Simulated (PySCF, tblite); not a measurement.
**C₈H₁₂Ge: geometry, infrared bands and NMR shifts**

What infrared bands and NMR shifts should C₈H₁₂Ge (`C#[C][Ge@@H]([CH2]C=C)[C](=C)C`) show?

Computed with tblite 0.8.0 and PySCF 2.14.0, with density-fitted response routines of our own, on a single molecule in the gas phase. Atoms are numbered from 0 throughout.

### 1 Starting geometry

21 atoms, charge 0, multiplicity 1; geometry from: force field or distance geometry start.

Bonds of the start (Å): C0–C1 1.21, C1–Ge2 1.91, Ge2–C3 1.92, C3–C4 1.48, C4–C5 1.33, Ge2–C6 1.91, C6–C7 1.32, C6–C8 1.50, C0–H9 1.07, Ge2–H10 1.57, C3–H11 1.14, C3–H12 1.10, C4–H13 1.09, C5–H14 1.10, C5–H15 1.09, C7–H16 1.07, C7–H17 1.10, C8–H18 1.13, C8–H19 1.11, C8–H20 1.08.

### 2 Optimising the geometry with GFN2-xTB

Job settings and geometry (Å):

```
{"job": {"kind": "relax", "xc": "GFN2-xTB", "basis": "xTB"}, "charge": 0, "multiplicity": 1}
C      0.349200     3.041800    -1.600900
C      0.180900     1.901300    -1.244400
Ge    -0.039200     0.091500    -0.691000
C      1.092200    -0.321300     0.804300
C      2.310900    -0.962700     0.275800
C      3.490800    -0.396000     0.486800
C     -1.853300    -0.271400    -0.212500
C     -2.874700    -0.230600    -1.042300
C     -2.124800    -0.635600     1.212500
H      0.482000     4.057600    -1.924300
H      0.387100    -0.884300    -1.841900
H      0.542600    -1.125700     1.395400
H      1.276100     0.506200     1.504700
H      2.197500    -1.879000    -0.303400
H      3.484100     0.532700     1.076800
H      4.423000    -0.818400     0.123200
H     -2.816800     0.010500    -2.085600
H     -3.870600    -0.472200    -0.651000
H     -1.783600     0.199600     1.885700
H     -3.220900    -0.766800     1.326100
H     -1.641600    -1.560400     1.505400
```

On the command line:

```console
$ OMP_NUM_THREADS=1 python probes_run.py task.json out
```

The driver reads the jobs from task.json and runs them one after another.

Standard output:

```text
step      E/eV     max force
  0    -680.09110    2.093
  1    -680.23957    0.687
  2    -680.27973    0.765
  3    -680.30570    0.441
  4    -680.34063    0.563
  5    -680.37607    0.640
  6    -680.39582    1.167
  7    -680.40727    1.096
  8    -680.42261    0.276
  9    -680.43334    0.355
 10    -680.44123    0.455
 11    -680.44815    0.283
 12    -680.45327    0.152
 13    -680.45757    0.215
 14    -680.46143    0.203
 15    -680.46430    0.116
 16    -680.46669    0.126
 17    -680.46953    0.145
 18    -680.47316    0.187
 19    -680.47651    0.135
 20    -680.47870    0.089
 21    -680.48006    0.079
 22    -680.48115    0.085
 23    -680.48224    0.081
 24    -680.48322    0.070
 25    -680.48408    0.064
 26    -680.48502    0.084
 27    -680.48622    0.092
 28    -680.48759    0.103
 29    -680.48883    0.091
 30    -680.48981    0.086
 31    -680.49069    0.078
 32    -680.49158    0.066
 33    -680.49247    0.075
 34    -680.49322    0.076
 35    -680.49373    0.053
 36    -680.49404    0.038
 37    -680.49430    0.045
 38    -680.49458    0.063
 39    -680.49491    0.069
 40    -680.49526    0.054
 41    -680.49560    0.056
 42    -680.49598    0.055
 43    -680.49647    0.071
 44    -680.49708    0.088
 45    -680.49771    0.070
 46    -680.49828    0.054
 47    -680.49883    0.056
 48    -680.49951    0.094
 49    -680.50040    0.122
 50    -680.50133    0.102
 51    -680.50204    0.052
 52    -680.50249    0.044
 53    -680.50286    0.050
 54    -680.50320    0.056
 55    -680.50349    0.034
 56    -680.50371    0.030
 57    -680.50391    0.030
 58    -680.50412    0.044
 59    -680.50433    0.039
 60    -680.50452    0.027
 61    -680.50469    0.028
 62    -680.50488    0.036
 63    -680.50516    0.052
 64    -680.50557    0.051
 65    -680.50602    0.044
 66    -680.50644    0.047
 67    -680.50682    0.050
 68    -680.50718    0.051
 69    -680.50756    0.042
 70    -680.50791    0.039
 71    -680.50818    0.046
 72    -680.50841    0.052
 73    -680.50867    0.053
 74    -680.50903    0.049
 75    -680.50949    0.042
 76    -680.51002    0.065
 77    -680.51057    0.069
 78    -680.51107    0.050
 79    -680.51143    0.069
 80    -680.51181    0.047
 81    -680.51225    0.057
 82    -680.51282    0.059
 83    -680.51313    0.042
 84    -680.51343    0.036
 85    -680.51366    0.043
 86    -680.51395    0.061
 87    -680.51432    0.060
 88    -680.51472    0.043
 89    -680.51503    0.038
 90    -680.51526    0.037
 91    -680.51547    0.054
 92    -680.51570    0.046
 93    -680.51595    0.030
 94    -680.51614    0.027
 95    -680.51629    0.032
 96    -680.51657    0.043
 97    -680.51697    0.046
 98    -680.51746    0.048
 99    -680.51791    0.057
100    -680.51831    0.055
101    -680.51874    0.050
102    -680.51930    0.051
103    -680.52001    0.058
104    -680.52080    0.062
105    -680.52126    0.084
106    -680.52219    0.077
107    -680.52280    0.062
108    -680.52375    0.123
109    -680.52414    0.192
110    -680.52480    0.083
111    -680.52570    0.063
112    -680.52627    0.067
113    -680.52697    0.063
114    -680.52758    0.048
115    -680.52799    0.059
116    -680.52829    0.056
117    -680.52855    0.050
118    -680.52886    0.036
119    -680.52911    0.034
120    -680.52937    0.033
121    -680.52951    0.025
122    -680.52958    0.020
123    -680.52964    0.020
124    -680.52972    0.018
125    -680.52981    0.028
126    -680.52991    0.029
127    -680.53003    0.024
128    -680.53020    0.033
129    -680.53042    0.036
130    -680.53069    0.040
131    -680.53096    0.041
132    -680.53120    0.040
133    -680.53149    0.041
134    -680.53192    0.040
135    -680.53253    0.053
136    -680.53321    0.065
137    -680.53396    0.068
138    -680.53473    0.070
139    -680.53567    0.087
140    -680.53642    0.089
141    -680.53800    0.098
142    -680.53945    0.079
143    -680.54020    0.055
144    -680.54150    0.058
145    -680.54317    0.134
146    -680.54496    0.144
147    -680.54613    0.110
148    -680.54819    0.108
149    -680.54906    0.075
150    -680.54970    0.075
151    -680.55034    0.063
152    -680.55079    0.066
153    -680.55123    0.038
154    -680.55161    0.078
155    -680.55205    0.065
156    -680.55247    0.058
157    -680.55285    0.071
158    -680.55326    0.057
159    -680.55360    0.044
160    -680.55390    0.044
161    -680.55417    0.079
162    -680.55449    0.059
163    -680.55495    0.045
164    -680.55567    0.052
165    -680.55597    0.054
166    -680.55628    0.037
167    -680.55646    0.053
168    -680.55683    0.047
169    -680.55713    0.044
170    -680.55780    0.080
171    -680.55806    0.074
172    -680.55834    0.032
173    -680.55846    0.063
174    -680.55874    0.052
175    -680.55890    0.033
176    -680.55926    0.050
177    -680.55953    0.044
178    -680.56007    0.048
179    -680.56044    0.065
180    -680.56030    0.113
181    -680.56087    0.049
182    -680.56100    0.036
183    -680.56125    0.060
184    -680.56146    0.050
185    -680.56165    0.038
186    -680.56181    0.026
187    -680.56192    0.029
188    -680.56203    0.042
189    -680.56217    0.030
190    -680.56237    0.026
191    -680.56252    0.033
192    -680.56271    0.034
193    -680.56291    0.037
194    -680.56311    0.028
195    -680.56326    0.028
196    -680.56337    0.027
197    -680.56346    0.027
198    -680.56356    0.032
199    -680.56369    0.031
200    -680.56387    0.041
201    -680.56412    0.044
202    -680.56440    0.044
203    -680.56470    0.044
204    -680.56500    0.036
205    -680.56529    0.036
206    -680.56558    0.042
207    -680.56585    0.049
208    -680.56592    0.078
209    -680.56625    0.039
210    -680.56644    0.026
211    -680.56683    0.041
212    -680.56707    0.098
213    -680.56738    0.055
214    -680.56777    0.047
215    -680.56806    0.054
216    -680.56839    0.049
217    -680.56866    0.031
218    -680.56903    0.032
219    -680.56917    0.028
220    -680.56940    0.031
221    -680.56951    0.030
222    -680.56961    0.021
223    -680.56968    0.016
224    -680.56974    0.017
225    -680.56981    0.020
226    -680.56988    0.019
227    -680.56994    0.020
228    -680.57001    0.017
229    -680.57008    0.020
230    -680.57016    0.029
231    -680.57025    0.029
232    -680.57032    0.019
233    -680.57038    0.017
234    -680.57044    0.021
235    -680.57051    0.023
236    -680.57060    0.023
237    -680.57073    0.023
238    -680.57091    0.026
239    -680.57114    0.039
240    -680.57141    0.054
241    -680.57176    0.049
242    -680.57221    0.062
243    -680.57272    0.069
244    -680.57341    0.062
245    -680.57418    0.059
246    -680.57497    0.053
247    -680.57544    0.039
248    -680.57585    0.042
249    -680.57600    0.099
250    -680.57624    0.043
251    -680.57636    0.024
252    -680.57643    0.011
253    -680.57645    0.009
```

Along the way: (not every step is listed)

```
step  energy from step 0 (eV)  largest force (eV/Å)
   0                   0.0000                2.0928
   1                  -0.1485                0.6868
   2                  -0.1886                0.7650
   3                  -0.2146                0.4412
   4                  -0.2495                0.5634
   5                  -0.2850                0.6395
   6                  -0.3047                1.1670
   7                  -0.3162                1.0965
   8                  -0.3315                0.2757
  32                  -0.4005                0.0658
  56                  -0.4126                0.0304
  80                  -0.4207                0.0471
 104                  -0.4297                0.0625
 128                  -0.4391                0.0334
 152                  -0.4597                0.0664
 176                  -0.4682                0.0503
 200                  -0.4728                0.0410
 224                  -0.4786                0.0175
 248                  -0.4847                0.0424
 249                  -0.4849                0.0986
 250                  -0.4851                0.0428
 251                  -0.4853                0.0238
 252                  -0.4853                0.0114
 253                  -0.4854                0.0091
```

Distances of close pairs at the start and the end, largest changes first:

```
   bond  before (Å)  after (Å)  change (Å)
 Ge2–C3       1.920      2.003      +0.083
 Ge2–C6       1.911      1.976      +0.065
Ge2–H10       1.568      1.515      -0.053
 C3–H11       1.140      1.091      -0.048
 C8–H18       1.126      1.091      -0.035
 C5–H14       1.100      1.078      -0.022
 C8–H19       1.110      1.088      -0.021
  C0–H9       1.074      1.053      -0.021
```

The final coordinates are the input of the step that follows.

### 3 Infrared spectrum with GFN2-xTB

Job settings and geometry (Å):

```
{"job": {"kind": "ir", "xc": "GFN2-xTB", "basis": "xTB"}, "charge": 0, "multiplicity": 1}
C      0.608218     2.872900    -0.844381
C      0.322558     1.704541    -0.836420
Ge    -0.137928    -0.144786    -0.759533
C      1.145491    -1.021049     0.503576
C      2.534888    -0.917060    -0.007221
C      3.447844    -0.090094     0.471248
C     -2.019951    -0.315912    -0.180913
C     -2.892618    -1.004096    -0.899074
C     -2.374800     0.360881     1.103263
H      0.863754     3.894537    -0.865370
H      0.019368    -0.692942    -2.163075
H      0.852109    -2.066884     0.610514
H      1.057130    -0.536160     1.476758
H      2.772826    -1.560142    -0.845978
H      3.235851     0.564729     1.301114
H      4.440441    -0.035500     0.057935
H     -2.607102    -1.487894    -1.820068
H     -3.925973    -1.113649    -0.603283
H     -2.049484     1.401438     1.074129
H     -3.445764     0.326748     1.293994
H     -1.855778    -0.122663     1.932314
```

Standard output:

```text
mode    cm-1     km/mol
  1      29.8      0.08
  2      36.2      0.13
  3      48.4      0.06
  4      71.5      0.13
  5      82.8      0.35
  6     111.6      0.16
  7     139.9      0.47
  8     198.3      0.22
  9     215.5      2.05
 10     267.1     14.10
 11     288.1     14.22
 12     313.2     13.93
 13     388.6     10.34
 14     404.2     18.61
 15     487.7     13.83
 16     520.0     47.12
 17     538.3      9.78
 18     614.7    114.45
 19     643.0     77.62
 20     670.8     27.68
 21     684.7     34.88
 22     685.5     36.12
 23     688.6     70.51
 24     780.5     63.40
 25     880.1     16.30
 26     898.1     32.38
 27     950.7     10.12
 28     954.1      6.31
 29    1005.6      6.91
 30    1010.6      9.80
 31    1037.1      0.89
 32    1042.8     30.45
 33    1159.4     53.51
 34    1182.6      4.04
 35    1187.5      1.74
 36    1294.3      4.58
 37    1393.2      5.24
 38    1408.6      6.33
 39    1412.2      0.98
 40    1442.5      0.57
 41    1472.5      5.56
 42    1478.4      4.91
 43    1687.4      0.92
 44    1705.9     29.43
 45    1898.7    423.70
 46    2183.1     13.78
 47    2951.4     35.31
 48    2965.6     27.02
 49    2979.2     29.37
 50    2995.5     17.95
 51    3019.6     44.25
 52    3038.1     47.06
 53    3058.2     56.50
 54    3086.3     48.86
 55    3094.2     23.74
 56    3124.0     55.61
 57    3341.3      0.35
```

Which atoms move in the most intense modes:

```
cm⁻¹  km/mol                                  atoms
 615   114.5                               H10 72 %
 643    77.6                      H10 67 %, H9 18 %
 689    70.5    H9 17 %, H10 16 %, C3 15 %, C4 12 %
 780    63.4  H11 28 %, C3 27 %, H12 24 %, H10 11 %
1159    53.5                      H11 46 %, C3 25 %
1899   423.7                               H10 98 %
3058    56.5                     H17 76 %, H16 19 %
3124    55.6                     H15 68 %, H14 21 %
```

### 4 NMR shieldings: PBE0/pcSseg-1

Settings changed since step 3:

```diff
@@ -1,2 +1,2 @@
-{"job": {"kind": "ir", "xc": "GFN2-xTB", "basis": "xTB"}, "charge": 0, "multiplicity": 1}
+{"job": {"kind": "nmr", "xc": "PBE0", "basis": "pcSseg-1"}, "charge": 0, "multiplicity": 1}
 C      0.608218     2.872900    -0.844381
```

With the program's defaults for keys left out, this is: GIAO PBE0/pcSseg-1 NMR shielding, non-relativistic, gas phase.

Standard output:

```text
coarse grid: 78520 points
cycle   1  E = -2387.9353488867  dE =  2.481e-01  |g| = 1.017e+00  |ddm| = 4.359e+00
cycle   2  E = -2387.8999530149  dE =  3.540e-02  |g| = 1.077e+00  |ddm| = 1.438e+00
cycle   3  E = -2388.0581371034  dE = -1.582e-01  |g| = 8.948e-02  |ddm| = 8.548e-01
cycle   4  E = -2388.0590484074  dE = -9.113e-04  |g| = 4.100e-02  |ddm| = 1.118e-01
cycle   5  E = -2388.0594375038  dE = -3.891e-04  |g| = 1.289e-02  |ddm| = 3.936e-02
cycle   6  E = -2388.0594756180  dE = -3.811e-05  |g| = 4.032e-03  |ddm| = 1.284e-02
cycle   7  E = -2388.0594785694  dE = -2.951e-06  |g| = 2.130e-03  |ddm| = 4.181e-03
final grid: 167168 points
cycle   8  E = -2388.0595184205  dE =  4.204e-06  |g| = 4.590e-03  |ddm| = 5.064e-03
cycle   9  E = -2388.0594964947  dE =  2.193e-05  |g| = 1.031e-02  |ddm| = 1.041e-02
cycle  10  E = -2388.0595237555  dE = -2.726e-05  |g| = 5.237e-04  |ddm| = 7.271e-03
cycle  11  E = -2388.0595238244  dE = -6.895e-08  |g| = 3.833e-05  |ddm| = 3.913e-04
cycle  12  E = -2388.0595238249  dE = -4.202e-10  |g| = 9.061e-06  |ddm| = 6.039e-05
converged SCF energy = -2388.0595238249

GIAO shielding tensors (ppm)
atom      isotropic    diamagn.    paramagn.     s11        s22        s33       span
  0 C       83.629     261.852    -178.223     -2.664     -0.959    254.511    257.175
  1 C       98.915     270.008    -171.093      1.672      3.648    291.425    289.752
  2 Ge    1436.215    2756.452   -1320.237   1380.077   1414.338   1514.229    134.152
  3 C      159.024     251.272     -92.248    139.335    158.524    179.214     39.880
  4 C       46.026     255.970    -209.944    -75.056     51.527    161.607    236.663
  5 C       65.396     252.613    -187.217    -45.727     85.177    156.739    202.466
  6 C       32.074     265.105    -233.031    -78.401     11.912    162.711    241.112
  7 C       55.321     251.560    -196.239    -56.150     77.769    144.344    200.494
  8 C      160.623     246.713     -86.091    146.938    149.257    185.672     38.733
  9 H       29.937      34.424      -4.487     24.348     24.669     40.794     16.446
 10 H       27.175      30.645      -3.470     21.355     21.963     38.207     16.852
 11 H       29.760      31.807      -2.048     24.942     28.515     35.822     10.881
 12 H       29.528      33.713      -4.185     25.292     29.133     34.160      8.868
 13 H       25.608      30.021      -4.413     22.873     25.046     28.905      6.032
 14 H       26.278      31.882      -5.603     22.291     25.625     30.919      8.628
 15 H       26.440      27.432      -0.993     23.346     25.484     30.488      7.142
 16 H       26.124      31.693      -5.569     22.508     23.847     32.018      9.510
 17 H       25.689      29.631      -3.941     22.396     24.771     29.901      7.506
 18 H       29.212      30.495      -1.283     24.044     30.268     33.323      9.279
 19 H       29.718      29.284       0.434     25.774     27.674     35.706      9.932
 20 H       29.666      30.739      -1.073     25.126     29.377     34.496      9.370
```

It took 1.7 min on 1 thread of Arm Neoverse N1, shared host; peak memory 1 GiB.

The references, computed at this level on geometries of the same kind, shield at (ppm): 1H TMS 31.72, 13C TMS 186.9, 73Ge GeMe4 1331. Their shielding less the atom's gives the shift. The references are single molecules in the gas phase. Atoms listed in one row are averaged.

```
        atoms                                  environment  σ (ppm)  δ (ppm)
           C6              fully substituted alkene carbon     32.1    154.9
           C4                                    alkene CH     46.0    140.9
           C7                         terminal =CH2 carbon     55.3    131.6
           C5                         terminal =CH2 carbon     65.4    121.5
           C0                       terminal alkyne carbon     83.6    103.3
           C1                                alkyne carbon     98.9     88.0
           C3                 allylic sp3 CH2 bonded to Ge    159.0     27.9
           C8                        allylic methyl carbon    160.6     26.3
          H13                     hydrogen on an alkene CH    25.61     6.11
          H17           hydrogen on a terminal =CH2 carbon    25.69     6.03
          H16           hydrogen on a terminal =CH2 carbon    26.12     5.59
          H14           hydrogen on a terminal =CH2 carbon    26.28     5.44
          H15           hydrogen on a terminal =CH2 carbon    26.44     5.28
          H10        hydrogen on a germanium bonded to 3 C    27.18     4.54
          H12  hydrogen on an allylic sp3 CH2 bonded to Ge    29.53     2.19
H18, H19, H20         hydrogen on an allylic methyl carbon    29.53     2.19
          H11  hydrogen on an allylic sp3 CH2 bonded to Ge    29.76     1.96
           H9         hydrogen on a terminal alkyne carbon    29.94     1.78
          Ge2                   germanium bonded to 3 C, H     1436     -105
```

Charges from the same density, by scheme (e):

```
atoms  Mulliken    IAO  Hirshfeld  ESP fit
   C0     -0.33  -0.21      -0.10    -0.31
   C1     -0.13  -0.29      -0.16    -0.18
  Ge2      0.89   0.79       0.39     0.44
   C3     -0.42  -0.49      -0.14    -0.30
   C4     -0.23  -0.13      -0.04    -0.05
   C5     -0.14  -0.33      -0.11    -0.52
   C6     -0.68  -0.20      -0.07     0.05
   C7     -0.07  -0.31      -0.11    -0.50
   C8     -0.17  -0.42      -0.12    -0.34
```

Mayer bond orders: C0–C1 2.69, C1–Ge2 0.78, Ge2–C3 0.94, C3–C4 1.03, C4–C5 1.97, Ge2–C6 0.83, C6–C7 1.98, C6–C8 1.04.

### 5 Summary of results

| quantity | value |
| --- | --- |
| strongest single infrared mode (GFN2-xTB) | 1899 cm⁻¹, 424 km/mol |
| zero-point energy (GFN2-xTB) | 101.9 kcal/mol |
| 13C shifts against TMS (PBE0/pcSseg-1) | 154.9, 140.9, 131.6, 121.5, 103.3, 88.0, 27.9, 26.3 ppm |
| 1H shifts against TMS (PBE0/pcSseg-1, means over atoms taken as alike) | 6.11, 6.03, 5.59, 5.44, 5.28, 4.54, 2.19, 2.19, 1.96, 1.78 ppm |
| 73Ge shifts against GeMe4 (PBE0/pcSseg-1) | -105 ppm |

Over 253 steps the energy fell by 0.485 eV; of the close pairs, Ge2–C3 changed most, 1.920 to 2.003 Å. All 57 modes are real, so the xTB geometry is a minimum. The strongest single mode, at 1899 cm⁻¹, moves mainly H10. Unscaled tight-binding wavenumbers are off by several per cent, some by more. Its intensities can rank the bands wrongly. The most deshielded hydrogen is H13 (hydrogen on an alkene CH), at 6.11 ppm: attached to an sp2 carbon and in the plane of the double bond. At PBE0/pcSseg-1: Shielding is most anisotropic at C1 (span 290 ppm, paramagnetic term -171 ppm). Spin-orbit coupling is left out, which matters for shieldings and couplings at and beside the heavy atoms.
